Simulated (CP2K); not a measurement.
**PBE/DZVP-MOLOPT-SR-GTH (core potential) run of CH5BFNO (SMILES COB(N)F)**

Aim: the vertical singlet–triplet gap of CH5BFNO at PBE/DZVP-MOLOPT-SR-GTH (core potential), from 2 runs. 

The calculation is run with CP2K 2026.2.

1 further run of the same task is left out (set aside as unsound or not needed).

**1. The structure to begin with**

CH5BFNO: 10 atoms, total charge 0, spin state singlet. As SMILES, `COB(N)F`. The shape is that of a PBE0-D4/def2-TZVP optimisation. This is one conformer, not always the lowest.

Bond lengths: C1–O2 1.405 Å, O2–B3 1.359 Å, B3–N4 1.405 Å, B3–F5 1.338 Å, C1–H6 1.096 Å, C1–H7 1.096 Å, C1–H8 1.090 Å, N4–H9 1.003 Å, N4–H10 1.004 Å. Some angles: C1–O2–B3 120.8°, O2–B3–N4 125.0°, O2–B3–F5 116.2°, N4–B3–F5 118.8°, O2–C1–H6 111.5°, O2–C1–H7 111.5°, O2–C1–H8 108.0°, B3–N4–H9 124.2°, B3–N4–H10 121.4°, H6–C1–H7 109.0°.

**2. A single-point energy at PBE/DZVP-MOLOPT-SR-GTH (core potential)**

Input file calc.inp:

```
&GLOBAL
 PROJECT calc
 RUN_TYPE ENERGY
 PRINT_LEVEL MEDIUM
&END GLOBAL

&FORCE_EVAL
 METHOD Quickstep
 &DFT
  BASIS_SET_FILE_NAME BASIS_MOLOPT
  POTENTIAL_FILE_NAME GTH_POTENTIALS
  &QS
   METHOD GPW
   EPS_DEFAULT 1.0E-10
  &END QS
  # real-space grids
  &MGRID
   CUTOFF 400
   REL_CUTOFF 50
   NGRIDS 4
  &END MGRID
  &POISSON
   PERIODIC NONE
   POISSON_SOLVER MULTIPOLE
  &END POISSON
  &SCF
   SCF_GUESS ATOMIC
   EPS_SCF 1.0E-06
   MAX_SCF 80
   ADDED_MOS 5
   &DIAGONALIZATION
    ALGORITHM STANDARD
   &END DIAGONALIZATION
   &MIXING
    METHOD BROYDEN_MIXING
    ALPHA 0.4
    NBUFFER 4
   &END MIXING
  &END SCF
  # functional
  &XC
   &XC_FUNCTIONAL PBE
   &END XC_FUNCTIONAL
  &END XC
  # extra output
  &PRINT
   &MOMENTS
    PERIODIC F
    REFERENCE COM
    MAX_MOMENT 1
   &END MOMENTS
   &MO ON
    ENERGIES T
    OCCUPATION_NUMBERS T
    NDIGITS 6
    &EACH
     QS_SCF 0
    &END EACH
    ADD_LAST NUMERIC
   &END MO
   &HIRSHFELD OFF
   &END HIRSHFELD
  &END PRINT
 &END DFT
 &SUBSYS
  &CELL
   ABC 11.3 8.8 9.8
   PERIODIC NONE
  &END CELL
  &COORD
   C      4.276000     4.431950     4.243800
   O      5.517700     4.280250     3.603100
   B      6.644600     4.027150     4.319500
   N      6.698600     3.893650     5.716700
   F      7.775900     3.899550     3.616400
   H      4.284700     5.276350     4.942400
   H      3.990200     3.523650     4.786500
   H      3.524100     4.626250     3.479000
   H      5.902700     3.974050     6.321000
   H      7.563400     3.705750     6.190400
  &END COORD
  &KIND C
   BASIS_SET DZVP-MOLOPT-SR-GTH-q4
   POTENTIAL GTH-PBE-q4
  &END KIND
  &KIND O
   BASIS_SET DZVP-MOLOPT-SR-GTH-q6
   POTENTIAL GTH-PBE-q6
  &END KIND
  &KIND B
   BASIS_SET DZVP-MOLOPT-SR-GTH-q3
   POTENTIAL GTH-PBE-q3
  &END KIND
  &KIND N
   BASIS_SET DZVP-MOLOPT-SR-GTH-q5
   POTENTIAL GTH-PBE-q5
  &END KIND
  &KIND F
   BASIS_SET DZVP-MOLOPT-SR-GTH-q7
   POTENTIAL GTH-PBE-q7
  &END KIND
  &KIND H
   BASIS_SET DZVP-MOLOPT-SR-GTH-q1
   POTENTIAL GTH-PBE-q1
  &END KIND
 &END SUBSYS
&END FORCE_EVAL
```

The run is started by

```console
$ OMP_NUM_THREADS=1 cp2k.psmp -i calc.inp -o calc.out
```

Standard output:

```text
CP2K| version string:                                       CP2K version 2026.2
[...]
 GLOBAL| Method name                                                        CP2K
[...]
 GLOBAL| Run type                                                         ENERGY
[...]
 DFT| Spin restricted Kohn-Sham (RKS) calculation                            RKS
 DFT| Multiplicity                                                             1
[...]
 DFT| Charge                                                                   0
[...]
 FUNCTIONAL| PBE:
 QS| Method:                                                                 GPW
[...]
 QS| Density cutoff [a.u.]:                                                200.0
[...]
 QS| Relative density cutoff [a.u.]:                                        25.0
[...]
                             - Atoms:                                         10
[...]
                             - Spherical basis functions:                     90
[...]
 Number of electrons:                                                         30
[...]
     1 NoMix/Diag. 0.40E+00    1.1     1.43596242       -61.0988114476 -6.11E+01
[...]
    19 Broy./Diag. 0.40E+00    1.3     0.00000056       -61.8334610656 -3.07E-06
  *** SCF run converged in    19 steps ***
[...]
  Overlap energy of the core charge distribution:               0.00000347463675
  Self energy of the core charge distribution:               -157.13607534591429
  Core Hamiltonian energy:                                     46.42180690433568
  Hartree energy:                                              64.31837088484112
  Exchange-correlation energy:                                -15.43756698345106
  Total energy:                                               -61.83346106555182
[...]
                     Mulliken Population Analysis
 #  Atom  Element  Kind  Atomic population                           Net charge
       1     C        1          4.176916                             -0.176916
       2     O        2          6.136914                             -0.136914
       3     B        3          2.759382                              0.240618
       4     N        4          5.135137                             -0.135137
       5     F        5          7.240593                             -0.240593
       6     H        6          0.917485                              0.082515
       7     H        6          0.917575                              0.082425
       8     H        6          0.912138                              0.087862
       9     H        6          0.909249                              0.090751
      10     H        6          0.894610                              0.105390
 # Total charge                             30.000000                 -0.000000
[...]
  Dipole moment [Debye]
    X= -0.1698879E+01 Y=  0.3933127E-01 Z=  0.2811900E+01  Total=      3.2855014
 ENERGY| Total FORCE_EVAL ( QS ) energy [hartree]            -61.833461065551816
[...]
```

Run time: 26 s. Hardware: 1 thread of Arm Neoverse V1, shared host; peak memory 1.1 GiB.

**3. The triplet**

Input file qs.inp:

```
&GLOBAL
 PROJECT qs
 RUN_TYPE ENERGY
 PRINT_LEVEL MEDIUM
&END GLOBAL

&FORCE_EVAL
 METHOD QS
 &DFT
  BASIS_SET_FILE_NAME BASIS_MOLOPT
  POTENTIAL_FILE_NAME GTH_POTENTIALS
  MULTIPLICITY 3
  UKS T
  # Quickstep
  &QS
   METHOD GPW
   EPS_DEFAULT 1.0E-10
  &END QS
  &MGRID
   CUTOFF 400
   REL_CUTOFF 50
   NGRIDS 4
  &END MGRID
  &POISSON
   PERIODIC NONE
   POISSON_SOLVER MULTIPOLE
  &END POISSON
  &SCF
   SCF_GUESS ATOMIC
   EPS_SCF 1.0E-05
   MAX_SCF 40
   &OT
    MINIMIZER DIIS
    PRECONDITIONER FULL_ALL
   &END OT
   &OUTER_SCF
    EPS_SCF 1.0E-05
    MAX_SCF 2
   &END OUTER_SCF
  &END SCF
  &XC
   &XC_FUNCTIONAL PBE
   &END XC_FUNCTIONAL
  &END XC
  &PRINT
   &MOMENTS
    PERIODIC F
    REFERENCE COM
    MAX_MOMENT 1
   &END MOMENTS
   &MO_CUBES
    NLUMO 2
    NHOMO -1
    WRITE_CUBE F
   &END MO_CUBES
   &HIRSHFELD OFF
   &END HIRSHFELD
  &END PRINT
 &END DFT
 # structure
 &SUBSYS
  # box in angstrom
  &CELL
   ABC 11.3 8.8 9.8
   PERIODIC NONE
  &END CELL
  &COORD
   UNIT bohr
   C     -2.5199498     0.4969980    -0.9029111
   O     -0.1734769     0.2103265    -2.1136587
   B      1.9560555    -0.2679632    -0.7598589
   N      2.0581007    -0.5202416     1.8804665
   F      4.0939027    -0.5090922    -2.0885253
   H     -2.5035092     2.0926827     0.4172515
   H     -3.0600335    -1.2194403     0.1226432
   H     -3.9408349     0.8641718    -2.3481737
   H      0.5540677    -0.3683076     3.0224280
   H      3.6923359    -0.8753211     2.7756297
  &END COORD
  &TOPOLOGY
   &CENTER_COORDINATES
   &END CENTER_COORDINATES
  &END TOPOLOGY
  &KIND C
   BASIS_SET DZVP-MOLOPT-SR-GTH-q4
   POTENTIAL GTH-PBE-q4
  &END KIND
  &KIND O
   BASIS_SET DZVP-MOLOPT-SR-GTH-q6
   POTENTIAL GTH-PBE-q6
  &END KIND
  &KIND B
   BASIS_SET DZVP-MOLOPT-SR-GTH-q3
   POTENTIAL GTH-PBE-q3
  &END KIND
  &KIND N
   BASIS_SET DZVP-MOLOPT-SR-GTH-q5
   POTENTIAL GTH-PBE-q5
  &END KIND
  &KIND F
   BASIS_SET DZVP-MOLOPT-SR-GTH-q7
   POTENTIAL GTH-PBE-q7
  &END KIND
  &KIND H
   BASIS_SET DZVP-MOLOPT-SR-GTH-q1
   POTENTIAL GTH-PBE-q1
  &END KIND
 &END SUBSYS
&END FORCE_EVAL
```

The run is started by

```console
$ OMP_NUM_THREADS=1 cp2k.psmp qs.inp > qs.out
```

Standard output (excerpt; [...] marks lines left out):

```text
CP2K| version string:                                       CP2K version 2026.2
[...]
 GLOBAL| Method name                                                        CP2K
[...]
 GLOBAL| Run type                                                         ENERGY
[...]
 DFT| Spin unrestricted (spin-polarized) Kohn-Sham calculation               UKS
 DFT| Multiplicity                                                             3
[...]
 DFT| Charge                                                                   0
[...]
 FUNCTIONAL| PBE:
 QS| Method:                                                                 GPW
[...]
 QS| Density cutoff [a.u.]:                                                200.0
[...]
 QS| Relative density cutoff [a.u.]:                                        25.0
[...]
                             - Atoms:                                         10
[...]
                             - Spherical basis functions:                     90
[...]
 Number of electrons:                                                         16
[...]
     1 OT DIIS     0.15E+00    1.9     0.10183077       -58.5114997506 -5.85E+01
[...]
    35 OT DIIS     0.15E+00    2.1     0.00000299       -61.5589619394 -1.10E-07
  *** SCF run converged in    35 steps ***
[...]
  Overlap energy of the core charge distribution:               0.00000347463633
  Self energy of the core charge distribution:               -157.13607534591429
  Core Hamiltonian energy:                                     46.68830028754650
  Hartree energy:                                              64.31101654226048
  Exchange-correlation energy:                                -15.42220689796809
  Total energy:                                               -61.55896193943907
[...]
                     Mulliken Population Analysis
 #  Atom  Element  Kind  Atomic population (alpha,beta) Net charge  Spin moment
       1     C        1         2.098675     2.071768    -0.170443     0.026907
       2     O        2         3.176529     2.815976     0.007494     0.360553
       3     B        3         2.023890     1.142634    -0.166523     0.881256
       4     N        4         2.782029     2.124910     0.093061     0.657120
[...]
  Dipole moment [Debye]
    X= -0.2704335E+01 Y=  0.4982515E-01 Z=  0.4631812E+01  Total=      5.3637291
[...]
 HOMO - LUMO gap [eV] :    0.455902
 ENERGY| Total FORCE_EVAL ( QS ) energy [hartree]            -61.558961939439065
[...]
```

Wall time 2.6 min (1 thread of Arm Neoverse V1, shared host); peak memory 0.93 GiB.

**4. What came out**

Level: PBE/DZVP-MOLOPT-SR-GTH (core potential).

| quantity | value |
| --- | --- |
| singlet: total energy | -61.83346 Eh |
| singlet: dipole moment | 3.29 D |
| singlet: HOMO energy | -6.50 eV |
| singlet: LUMO energy | 1.35 eV |
| singlet: HOMO–LUMO gap | 7.85 eV |
| triplet: total energy | -61.55896 Eh |
| triplet: dipole moment | 5.36 D |
| triplet: HOMO energy (highest over α and β) | 0.79 eV |
| triplet: ⟨S²⟩ | 2.005 |
| vertical energy of the triplet above the singlet | 7.470 eV |

In words: At this shape the triplet lies 7.47 eV (721 kJ/mol) above the singlet.
